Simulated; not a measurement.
Predict the output of the script below (unnamed code's Python interface).

`ch6brgan.xyz`
```text
10

C    -1.36350    0.18280    0.28050
N    -0.46800   -0.35930   -0.73550
Ga    1.32780   -0.43180   -0.05410
Br    2.23770    1.75310    0.01550
H    -1.04830    1.20660    0.57980
H    -1.37800   -0.48110    1.17120
H    -2.39450    0.23530   -0.12820
H    -0.45950    0.30760   -1.54090
H     2.22770   -1.35560   -1.01820
H     1.31860   -1.05780    1.42990
```

Script `bde.py`:
```python
import dft as az

SETTINGS = {
    "basis": "6-31G*",
    "functional": "pbe0",
    "vdw": "d3bj",
}


def energy_of(molecule, charge=0, unpaired=0):
    calc = (
        molecule.calculation()
        .basis(gaussian=SETTINGS["basis"])
        .functional(SETTINGS["functional"], dispersion=SETTINGS["vdw"])
    )
    if charge:
        calc = calc.charge(charge)
    if unpaired:
        calc = calc.spin("collinear", total=unpaired)
    report = calc.run(threads=1, backend="cpu").report
    if report["published_state_doubts"]:
        print("  doubts:", report["published_state_doubts"])
    return report["free_energy_ev"]

def without(molecule, index):
    rest = az.Crystal.molecule()
    for i, site in enumerate(molecule.cartesian_sites):
        if i != index:
            rest = rest.atom(site.symbol, site.position_ang)
    return rest

system = az.Crystal.molecule_from_extxyz("ch6brgan.xyz")

whole = energy_of(system, -1)
hydrogen = energy_of(az.Crystal.molecule().atom("H", (0, 0, 0)), 0, 1)
print(f"E(molecule) = {whole:.5f} eV, E(H) = {hydrogen:.5f} eV")
for index in [6, 7, 9]:
    radical = energy_of(without(system, index), -1, 1)
    print(f"H{index}: homolysis {96.485332 * (radical + hydrogen - whole):.1f} kJ/mol")
    anion = energy_of(without(system, index), -2)
    print(f"H{index}: loss of a proton {96.485332 * (anion - whole):.1f} kJ/mol")
```

```console
$ python bde.py
E(molecule) = -125018.40833 eV, E(H) = -13.58146 eV
H6: homolysis 426.2 kJ/mol
H6: loss of a proton 2245.3 kJ/mol
H7: homolysis 414.2 kJ/mol
H7: loss of a proton 2147.2 kJ/mol
H9: homolysis 348.9 kJ/mol
H9: loss of a proton 2134.0 kJ/mol
```

What to keep in mind:
- Total energies depend on the basis set; only differences at equal settings carry meaning.
- The geometry is a force-field or estimated start, not a minimum of this method, and the basis set is short of its limit. All parts are taken at fixed geometry, without zero-point energy.
- The spin-orbit lowering of heavy atoms is left out.
- Anions want diffuse functions, which this basis lacks.
- Run time: 51 s on 1 thread of Arm Neoverse V2, on a shared host, peak memory 0.45 GiB.
